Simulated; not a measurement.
# An O vacancy in wurtzite MgO, 95 atoms, charge 0, part 2 of 2

unnamed code, PAW. The steps go on from the part before.

## (5) HSE06 single point

in.yaml reads:

```yaml
crystal:
  lattice:
    - [9.905818, 0.000000, 0.000000]
    - [0.000000, 11.438253, 0.000000]
    - [0.000000, 0.000000, 10.049646]
  atoms:
    - { symbol: Mg, position: [0.166843, 0.087175, 0.245946] }
    - { symbol: Mg, position: [0.165820, 0.081837, 0.747233] }
    - { symbol: Mg, position: [0.999987, 0.334972, 0.244018] }
    - { symbol: Mg, position: [0.999871, 0.332685, 0.749552] }
    - { symbol: Mg, position: [0.499875, 0.088287, 0.244608] }
    - { symbol: Mg, position: [0.499893, 0.082026, 0.749430] }
    - { symbol: Mg, position: [0.339445, 0.344243, 0.260918] }
    - { symbol: Mg, position: [0.327732, 0.329213, 0.737361] }
    - { symbol: Mg, position: [0.167775, 0.585186, 0.244083] }
    - { symbol: Mg, position: [0.164801, 0.582155, 0.742672] }
    - { symbol: Mg, position: [0.999868, 0.835107, 0.242687] }
    - { symbol: Mg, position: [0.999860, 0.832570, 0.745569] }
    - { symbol: Mg, position: [0.833026, 0.087186, 0.245971] }
    - { symbol: Mg, position: [0.833943, 0.081862, 0.747209] }
    - { symbol: Mg, position: [0.660456, 0.344220, 0.260668] }
    - { symbol: Mg, position: [0.672074, 0.329190, 0.737385] }
    - { symbol: Mg, position: [0.499785, 0.591326, 0.195438] }
    - { symbol: Mg, position: [0.499824, 0.584667, 0.748912] }
    - { symbol: Mg, position: [0.332776, 0.837623, 0.244406] }
    - { symbol: Mg, position: [0.332944, 0.834119, 0.740913] }
    - { symbol: Mg, position: [0.831883, 0.585186, 0.244022] }
    - { symbol: Mg, position: [0.834794, 0.582142, 0.742789] }
    - { symbol: Mg, position: [0.666919, 0.837685, 0.244445] }
    - { symbol: Mg, position: [0.666742, 0.834160, 0.741001] }
    - { symbol: Mg, position: [0.999911, 0.165909, 0.496285] }
    - { symbol: Mg, position: [0.999910, 0.167914, 0.996780] }
    - { symbol: Mg, position: [0.331725, 0.158293, 0.497245] }
    - { symbol: Mg, position: [0.332709, 0.170092, 0.999444] }
    - { symbol: Mg, position: [0.163439, 0.414901, 0.496215] }
    - { symbol: Mg, position: [0.168529, 0.417253, 0.997177] }
    - { symbol: Mg, position: [0.999740, 0.666053, 0.492992] }
    - { symbol: Mg, position: [0.999863, 0.666890, 0.994912] }
    - { symbol: Mg, position: [0.668022, 0.158419, 0.497149] }
    - { symbol: Mg, position: [0.667137, 0.170054, 0.999464] }
    - { symbol: Mg, position: [0.499798, 0.402317, 0.503800] }
    - { symbol: Mg, position: [0.499967, 0.411352, 0.968195] }
    - { symbol: Mg, position: [0.330949, 0.663378, 0.491061] }
    - { symbol: Mg, position: [0.325955, 0.672031, 0.988240] }
    - { symbol: Mg, position: [0.164810, 0.914554, 0.494036] }
    - { symbol: Mg, position: [0.166415, 0.918786, 0.995261] }
    - { symbol: Mg, position: [0.836322, 0.414937, 0.496172] }
    - { symbol: Mg, position: [0.831388, 0.417247, 0.997207] }
    - { symbol: Mg, position: [0.668722, 0.663627, 0.491217] }
    - { symbol: Mg, position: [0.673678, 0.672004, 0.988373] }
    - { symbol: Mg, position: [0.499838, 0.914287, 0.494172] }
    - { symbol: Mg, position: [0.499868, 0.918495, 0.994444] }
    - { symbol: Mg, position: [0.834889, 0.914638, 0.494058] }
    - { symbol: Mg, position: [0.833340, 0.918786, 0.995306] }
    - { symbol: O, position: [0.999916, 0.168485, 0.193971] }
    - { symbol: O, position: [0.999891, 0.166471, 0.695477] }
    - { symbol: O, position: [0.333289, 0.175042, 0.198732] }
    - { symbol: O, position: [0.333164, 0.161329, 0.694698] }
    - { symbol: O, position: [0.169902, 0.418355, 0.196243] }
    - { symbol: O, position: [0.163029, 0.416700, 0.693122] }
    - { symbol: O, position: [0.999818, 0.667387, 0.192845] }
    - { symbol: O, position: [0.999778, 0.667094, 0.690980] }
    - { symbol: O, position: [0.666480, 0.175028, 0.198706] }
    - { symbol: O, position: [0.666591, 0.161341, 0.694606] }
    - { symbol: O, position: [0.499303, 0.491599, 0.342792] }
    - { symbol: O, position: [0.499929, 0.416581, 0.702952] }
    - { symbol: O, position: [0.328134, 0.674315, 0.185247] }
    - { symbol: O, position: [0.334383, 0.664958, 0.690839] }
    - { symbol: O, position: [0.166545, 0.920056, 0.193148] }
    - { symbol: O, position: [0.165278, 0.915721, 0.692192] }
    - { symbol: O, position: [0.830097, 0.418329, 0.196184] }
    - { symbol: O, position: [0.836774, 0.416718, 0.693136] }
    - { symbol: O, position: [0.671403, 0.674325, 0.185447] }
    - { symbol: O, position: [0.665313, 0.665020, 0.691025] }
    - { symbol: O, position: [0.499823, 0.920115, 0.192888] }
    - { symbol: O, position: [0.499846, 0.916402, 0.691886] }
    - { symbol: O, position: [0.833140, 0.920086, 0.193194] }
    - { symbol: O, position: [0.834401, 0.915721, 0.692223] }
    - { symbol: O, position: [0.164435, 0.079983, 0.443652] }
    - { symbol: O, position: [0.166839, 0.084995, 0.945465] }
    - { symbol: O, position: [0.999903, 0.331618, 0.441657] }
    - { symbol: O, position: [0.999978, 0.335047, 0.947866] }
    - { symbol: O, position: [0.499898, 0.079701, 0.442494] }
    - { symbol: O, position: [0.499934, 0.085881, 0.948015] }
    - { symbol: O, position: [0.327641, 0.324788, 0.459631] }
    - { symbol: O, position: [0.329628, 0.332654, 0.935305] }
    - { symbol: O, position: [0.166020, 0.581762, 0.442587] }
    - { symbol: O, position: [0.164893, 0.583460, 0.940271] }
    - { symbol: O, position: [0.999836, 0.831327, 0.440687] }
    - { symbol: O, position: [0.999883, 0.834003, 0.944117] }
    - { symbol: O, position: [0.835366, 0.080077, 0.443670] }
    - { symbol: O, position: [0.833027, 0.084973, 0.945454] }
    - { symbol: O, position: [0.672065, 0.324964, 0.459475] }
    - { symbol: O, position: [0.670379, 0.332623, 0.935422] }
    - { symbol: O, position: [0.499850, 0.586061, 0.953750] }
    - { symbol: O, position: [0.333093, 0.830045, 0.443082] }
    - { symbol: O, position: [0.332822, 0.837067, 0.938589] }
    - { symbol: O, position: [0.833469, 0.581800, 0.442514] }
    - { symbol: O, position: [0.834796, 0.583461, 0.940411] }
    - { symbol: O, position: [0.666675, 0.830201, 0.443108] }
    - { symbol: O, position: [0.666958, 0.837039, 0.938663] }
  symmetry: { detect: false }
kpoints:
  mp_grid: { grid: [1, 1, 1], shift: [0.25, 0.25, 0.25] }
hamiltonian:
  xc: hse06
scf:
  occupations: { method: fermi_dirac, width: 0.01 }
output:
  forces: true
  eigenvalues: true
  populations: true
  eigenstates: { kpoints: [[0.25, 0.25, 0.25]], e_range: [-6.0, 6.0], localisation: true }
```

Run with:

```console
dft run in.yaml --threads 8 --pin off --max-ram 118750MiB --runs-dir r --events-out ev --progress --plain --backend cuda --devices 0,
```

Standard output:

```text
Pseudopotentials: kind: paw
Functional definition: HSE06
  parameter a = 0.25
  parameter omega = 0.11/bohr
  exchange = pbe_x - a*pbe_x_sr(omega) + a*exact_x_sr(omega)
  correlation = pbe_c
Crystal: 95 atoms, lattice volume = 1138.678 Å³
Basis set: ecut = 420 eV, 22267 PW (Γ), exchange–correlation on 144×160×144 points (8 copies of the dense FFT grid, shifted against one another)
Bands: 476, of which v1, the nominal top of the filled ones, is band 381 counted from 1 (380 counted from 0)
Symmetry: 1 space group operations
k-points: 1
Non-local potential: Mg, projectors of the file, l = 0: 3, l = 1: 2, l = 2: 1
Non-local potential: O, projectors of the file, l = 0: 2, l = 1: 2, l = 2: 1
PAW form: soft (Blöchl's): semilocal exchange-correlation on the pseudo side does not see the compensation charge
PAW frozen core: Mg, regenerated for the run's functional, and the local potential with it (the file was generated under x = pbe(κ = 0.804, μ = 0.2195149727645171), c = pbe(β = 0.06672455060314922))
PAW frozen core: O, regenerated for the run's functional, and the local potential with it (the file was generated under x = pbe(κ = 0.804, μ = 0.2195149727645171), c = pbe(β = 0.06672455060314922))
PAW one-centre angular grid: Mg, 110 points (default); XC on 96 Gauss nodes
PAW one-centre angular grid: O, 110 points (default); XC on 96 Gauss nodes
Initial density: superposition of atomic densities (neutral atoms: chi_scale 0, normalization atom), corrected by the library's trained network
Initial wavefunctions: pseudopotential atomic-orbital guess
Functional: x = pbe(κ = 0.804, μ = 0.2195149727645171), c = pbe(β = 0.06672455060314922), warm-up for x = pbe(κ = 0.804, μ = 0.2195149727645171) + 0.25 (exact − pbe) at short range (hse, ω = 0.20786987370883472 Å⁻¹), c = pbe(β = 0.06672455060314922); HSE06 as pw.x's `hse` composes it (authors' and Libxc's form: `xc: wpbeh`)
SCF iter   1: F=—  HF=-119138.222874 eV  |F-HF|=—  |Δ(HF+E_count)|=         —  Δρ=5.18e-3  dr2=1.53e0  ethr=1.77e-3  ⟨swp⟩=20.0  Hψ=2288  notcnv=2
preconditioner: auto → none  [insulator: Δε(μ)=1.112 eV  Ē_g=13.911 eV  σ=0.010 eV  W_gap=1.00  n_scr=312 (ndim 8)  ℏωp=21.4 eV  f_vac=0.027  D(μ)=0.00/eV (n_scr^D=0)]
SCF iter   2: F=—  HF=-119138.267011 eV  |F-HF|=—  |Δ(HF+E_count)|=   4.41e-2  Δρ=6.99e-3  dr2=2.95e0  ethr=2.01e-4  ⟨swp⟩=9.0  Hψ=1351  notcnv=0  defer=6
iter 3 solved again at ethr=1.69e-5 eV; its pass at ethr=2.01e-4 eV (dr2=1.29e-1 eV) is discarded
SCF iter   3: F=—  HF=-119137.869364 eV  |F-HF|=—  |Δ(HF+E_count)|=   3.98e-1  Δρ=2.31e-3  dr2=1.34e-1  ethr=1.69e-5  ⟨swp⟩=8.0  Hψ=2266  notcnv=0  defer=5
SCF iter   4: F=—  HF=-119137.848992 eV  |F-HF|=—  |Δ(HF+E_count)|=   2.04e-2  Δρ=1.13e-3  dr2=1.17e-2  ethr=1.69e-5  ⟨swp⟩=7.0  Hψ=1080  notcnv=0  defer=2
SCF iter   5: F=—  HF=-119137.847610 eV  |F-HF|=—  |Δ(HF+E_count)|=   1.38e-3  Δρ=5.12e-4  dr2=2.49e-3  ethr=1.54e-6  ⟨swp⟩=8.0  Hψ=1287  notcnv=0  defer=2
SCF iter   6: F=—  HF=-119137.847479 eV  |F-HF|=—  |Δ(HF+E_count)|=   1.31e-4  Δρ=2.40e-4  dr2=4.78e-4  ethr=3.27e-7  ⟨swp⟩=7.0  Hψ=964  notcnv=0  defer=2
SCF iter   7: F=-119137.847444 eV  HF=-119137.847448 eV  |F-HF|=3.95e-6  |Δ(HF+E_count)|=   3.09e-5  Δρ=8.48e-5  dr2=5.69e-5  ethr=6.27e-8  ⟨swp⟩=6.0  Hψ=940  notcnv=0  defer=2
SCF 1 stopped early in 7 iterations: F = -119137.847444 eV  dr2 = 5.69e-5
Initial density: handed on by an earlier stage of this run
Initial wavefunctions: those handed on with the density
Functional: x = pbe(κ = 0.804, μ = 0.2195149727645171) + 0.25 (exact − pbe) at short range (hse, ω = 0.20786987370883472 Å⁻¹), c = pbe(β = 0.06672455060314922); HSE06 as pw.x's `hse` composes it (authors' and Libxc's form: `xc: wpbeh`)
Exchange kernel: α = 0.2500, screened, ω = 0.2079 Å⁻¹, Wigner–Seitz truncation, v(0) = 923.3830 eV·Å³, q-mesh 1×1×1, nearest image of the exchange supercell L = 9.91 Å, pair-density grid 48×60×50, without the augmentation charges, whose exchange is taken in its separable form (sized by the pseudopotential files, 72×80×72 at the most), smooth part of the exchange summed in real space on grids 70×78 [...]
Frozen-core exchange: fock
SCF iter   1: F=—  HF=-119145.217394 eV  |F-HF|=—  |Δ(HF+E_count)|=         —  Δρ=7.22e-3  dr2=5.08e-1  ethr=7.46e-8  ⟨swp⟩=15.0  Hψ=2586  notcnv=0
preconditioner: auto → none  [insulator: Δε(μ)=1.280 eV  Ē_g=16.155 eV  σ=0.010 eV  W_gap=1.00  n_scr=312 (ndim 8)  ℏωp=21.3 eV  f_vac=0.028  D(μ)=0.00/eV (n_scr^D=0)]
SCF iter   2: F=—  HF=-119145.054693 eV  |F-HF|=—  |Δ(HF+E_count)|=   1.63e-1  Δρ=4.15e-3  dr2=8.99e-2  ethr=7.46e-8  ⟨swp⟩=6.0  Hψ=2076  notcnv=0
SCF iter   3: F=—  HF=-119145.226656 eV  |F-HF|=—  |Δ(HF+E_count)|=   1.72e-1  Δρ=1.98e-3  dr2=5.59e-2  ethr=7.46e-8  ⟨swp⟩=6.0  Hψ=2042  notcnv=0
SCF iter   4: F=—  HF=-119145.212326 eV  |F-HF|=—  |Δ(HF+E_count)|=   1.43e-2  Δρ=5.74e-4  dr2=5.39e-3  ethr=7.46e-8  ⟨swp⟩=5.0  Hψ=1674  notcnv=0
SCF iter   5: F=—  HF=-119145.211487 eV  |F-HF|=—  |Δ(HF+E_count)|=   8.39e-4  Δρ=2.26e-4  dr2=1.41e-3  ethr=7.46e-8  ⟨swp⟩=4.0  Hψ=1140  notcnv=0
SCF iter   6: F=—  HF=-119145.214983 eV  |F-HF|=—  |Δ(HF+E_count)|=   3.50e-3  Δρ=3.51e-4  dr2=2.57e-3  ethr=7.46e-8  ⟨swp⟩=7.0  Hψ=1189  notcnv=0  defer=4
SCF iter   7: F=-119145.214459 eV  HF=-119145.214479 eV  |F-HF|=2.00e-5  |Δ(HF+E_count)|=   5.04e-4  Δρ=5.04e-5  dr2=5.53e-5  ethr=7.46e-8  ⟨swp⟩=6.0  Hψ=1109  notcnv=0  defer=1
SCF 2 stopped early in 7 iterations: F = -119145.214459 eV  dr2 = 5.53e-5
  Residual-converged pass: ⟨swp⟩=4.0  Hψ=1461  notcnv=0  max |occ|·‖R‖ = 3.5e-6 eV (tolerance 6.7e-6 eV)  dr2=5.53e-5  dr2_onsite=2.31e-6  max |Δocc| = 0.0e0
hybrid outer 1: dexx = +1.925e-1 eV, tail = 9.57e-4 eV
SCF iter   1: F=—  HF=-119145.211112 eV  |F-HF|=—  |Δ(HF+E_count)|=         —  Δρ=6.73e-5  dr2=1.38e-4  ethr=6.28e-7  ⟨swp⟩=12.0  Hψ=1017  notcnv=0
preconditioner: auto → none  [insulator: Δε(μ)=1.282 eV  Ē_g=16.190 eV  σ=0.010 eV  W_gap=1.00  n_scr=312 (ndim 8)  ℏωp=21.4 eV  f_vac=0.040  D(μ)=0.00/eV (n_scr^D=0)]
SCF iter   2: F=—  HF=-119145.211100 eV  |F-HF|=—  |Δ(HF+E_count)|=   1.24e-5  Δρ=1.83e-5  dr2=4.18e-6  ethr=1.66e-8  ⟨swp⟩=3.0  Hψ=1137  notcnv=0
SCF iter   3: F=—  HF=-119145.211106 eV  |F-HF|=—  |Δ(HF+E_count)|=   6.33e-6  Δρ=1.32e-5  dr2=3.79e-6  ethr=2.32e-10  ⟨swp⟩=7.0  Hψ=1493  notcnv=0  defer=1
SCF iter   4: F=—  HF=-119145.211106 eV  |F-HF|=—  |Δ(HF+E_count)|=   5.34e-7  Δρ=4.97e-6  dr2=5.08e-7  ethr=2.32e-10  ⟨swp⟩=5.0  Hψ=1032  notcnv=0  defer=8
SCF iter   5: F=—  HF=-119145.211106 eV  |F-HF|=—  |Δ(HF+E_count)|=   3.97e-9  Δρ=2.41e-6  dr2=8.47e-8  ethr=6.37e-11  ⟨swp⟩=6.0  Hψ=989  notcnv=0  defer=5
SCF iter   6: F=-119145.211106 eV  HF=-119145.211106 eV  |F-HF|=2.05e-8  |Δ(HF+E_count)|=   2.86e-8  Δρ=8.24e-7  dr2=2.55e-8  ethr=8.12e-12 (applied; sched 6.05e-12)  ⟨swp⟩=6.0  Hψ=970  notcnv=0  defer=6
SCF 3 converged in 6 iterations: F = -119145.211106 eV  dr2 = 2.55e-8
  Residual-converged pass: ⟨swp⟩=3.0  Hψ=870  notcnv=0  max |occ|·‖R‖ = 3.0e-6 eV (tolerance 3.1e-6 eV)  dr2=2.51e-8  dr2_onsite=7.40e-10  max |Δocc| = 0.0e0
[... from here the SCF cycle lines were not kept, up to the last twenty ...]
hybrid outer 2: dexx = +6.807e-6 eV, tail = 1.93e-7 eV, Δε = 3.83e-3 eV (about 1.12e-4 eV left of the loop's levels), ΔF = 6.20e-3 eV/Å (tail 9.91e-4)
NSCF: frozen V_eff on 1 k-points
hybrid SCF converged: 2 outer / 13 inner (+7 warm-up), last move |dexx| = 6.81e-6 eV, tail = 1.93e-7 eV
Stability not checked: this state was not tested for a lower state beside it, because the functional holds exact exchange (a hybrid, or Hartree-Fock), whose exchange loop this test does not read (fock_operator; see scf.lower_state_search)
Free energy (F): -119145.211106 eV
Harris-Foulkes:  -119145.211106 eV  (|F-HF|=2.05e-8)
Internal energy: -119145.211106 eV  (E = F + TS)
E sigma→0 (E₀):  -119145.211106 eV
Fermi energy:    8.319230 eV
--- Per-component energies (eV) ---
  E_band       = -18348.516986
  E_kinetic    = 12079.736284
  E_local      = -90039.714679  (includes V_loc(G=0)·N_el)
  E_nonlocal   = 6736.942438
  E_hartree    = 32225.602338
  E_xc         = -3986.867451
  E_vxc        = -5058.605582  (∫ρ·V_xc dr)
  E_exx        = -3403.686288  (= α·E_x^exact, valence–valence)
  E_paw        = -18989.895946  (= ΣΔE_a)
  E_vpaw       = 289.167024  (= ΣTr[D̂ρ^β])
  E_aug_tail   = 0.114811  (compensation charges beyond the density's cutoff)
  E_ewald      = -53764.515371
  E_core_change = -2.927307  (= ΣΔE_core)
  E_smearing   = -0.000000  (= −TS)
  E_closure    = 0.000065  (closes the sum)
  Σ components = -119145.211106   (vs F -119145.211106, Δ=-1.46e-11)
--- Forces (eV/Å), atoms counted from 1 ---
  atom   1  Mg     0.00711788     0.02073962     0.01890894
  atom   2  Mg     0.01003142     0.01581773     0.02150744
[... 14 atoms left out ...]
  atom  17  Mg    -0.00025421    -0.16705342     0.07868209
  atom  18  Mg     0.00026399    -0.01594547     0.00634763
[... 16 atoms left out ...]
  atom  35  Mg     0.00170359    -0.00066219    -0.14705357
  atom  36  Mg     0.00101861    -0.02107140     0.10474844
  atom  37  Mg    -0.08452246     0.02480628     0.01908115
[... 5 atoms left out ...]
  atom  43  Mg     0.08709833     0.02384759     0.01965151
[... 7 atoms left out ...]
  atom  51  O     -0.03823272    -0.11196143    -0.02095800
[... 5 atoms left out ...]
  atom  57  O      0.04002801    -0.11312339    -0.01906643
[... 1 atom left out ...]
  atom  59  O     -0.00098367     0.15967753     0.16354100
[... 2 atoms left out ...]
  atom  62  O     -0.00012811     0.00687191    -0.00709870
[... 4 atoms left out ...]
  atom  67  O      0.00434913     0.04287319    -0.03405470
  atom  68  O     -0.00069260     0.00632304    -0.01199607
[... 19 atoms left out ...]
  atom  88  O      0.02762673    -0.02028489    -0.09225398
  atom  89  O     -0.00098426     0.07643641    -0.12975891
[... 6 atoms left out ...]
  max |Σ_I F_I| component: 1.81e-4 eV/Å
--- Band table (eV) ---
  k-point 0: bands = [... 369 lower levels ..., "3.2834", "3.2987", "3.3118", "3.3289", "3.3477", "3.3681", "3.4517", "3.5114", "3.5404", "3.6833", "3.9374", "7.6792", "8.9592", "9.9320", "10.3235", "10.7630", "11.0503", "11.1736", "11.3288", "11.4664", "11.6442", "11.7996", "12.0514", "12.1381", ... 83 higher levels ...]
--- Löwdin populations: 95 sites ---
  site symbol       q [e]
     0     Mg      8.4386
     1     Mg      8.4375
[... 14 atoms left out ...]
    16     Mg      8.5885
    17     Mg      8.4662
[... 16 atoms left out ...]
    34     Mg      8.4911
[... 1 atom left out ...]
    36     Mg      8.5655
[... 5 atoms left out ...]
    42     Mg      8.5612
[... 15 atoms left out ...]
    58      O      7.3345
[... 2 atoms left out ...]
    61      O      7.4240
[... 4 atoms left out ...]
    66      O      7.4413
    67      O      7.4244
[... 27 atoms left out ...]
  spilling = 0.008788 (of n_electrons = 762.000000)
```

It took 40 s on 1 × NVIDIA GB300 Max-Q with 8 threads of Arm Neoverse-V2, shared host; peak host memory 4.3 GiB.

At the single k point (¼, ¼, ¼) the filled levels end at 7.679 eV and the empty ones begin at 8.959 eV, a spacing of 1.28 eV.

The states next to the gap (eigenstates.tsv), from the top filled level:

```
level (eV)  spin  filling  atoms sharing it  main element  its share  largest atom
      0.00  both     2.00              17.1            Mg       0.64   Mg36 (0.12)
      1.28  both     0.00              17.6            Mg       0.58   Mg43 (0.12)
```

## (6) Summary of results

The summary covers parts 1 to 2.

```
                   level         time  top filled to lowest empty (eV)
      PBEsol, relaxation  5.5 s (GPU)                             2.07
                   HSE06   39 s (GPU)                             3.05
HSE06, at the band's top   40 s (GPU)                             1.28
```

| quantity | value |
| --- | --- |
| relaxation | 4 recorded steps, 0.62 eV gained |
| largest shift | 0.07 Å (Mg42 and others alike) |
| barrier forwards, backwards | 2.89, 2.89 eV |
| jump | O by 3.17 Å |
| band iterations | 10 |
| top less start by HSE06 | 3.47 eV |

**In words.** The relaxation lowers the energy by 0.62 eV; the largest shift is 0.07 Å (Mg42 and others alike). The PBEsol barrier is 2.89 eV forwards and 2.89 eV back, about 112 times kT at 300 K. The cell's size and k points aren't converged for it. The top is a first-order saddle. On the same two geometries HSE06 gives 3.47 eV. At the same k points, PBEsol gives a spacing 0.98 eV smaller than the 3.05 eV of HSE06. In a defect cell this spacing can involve defect levels, so it need not be the gap.
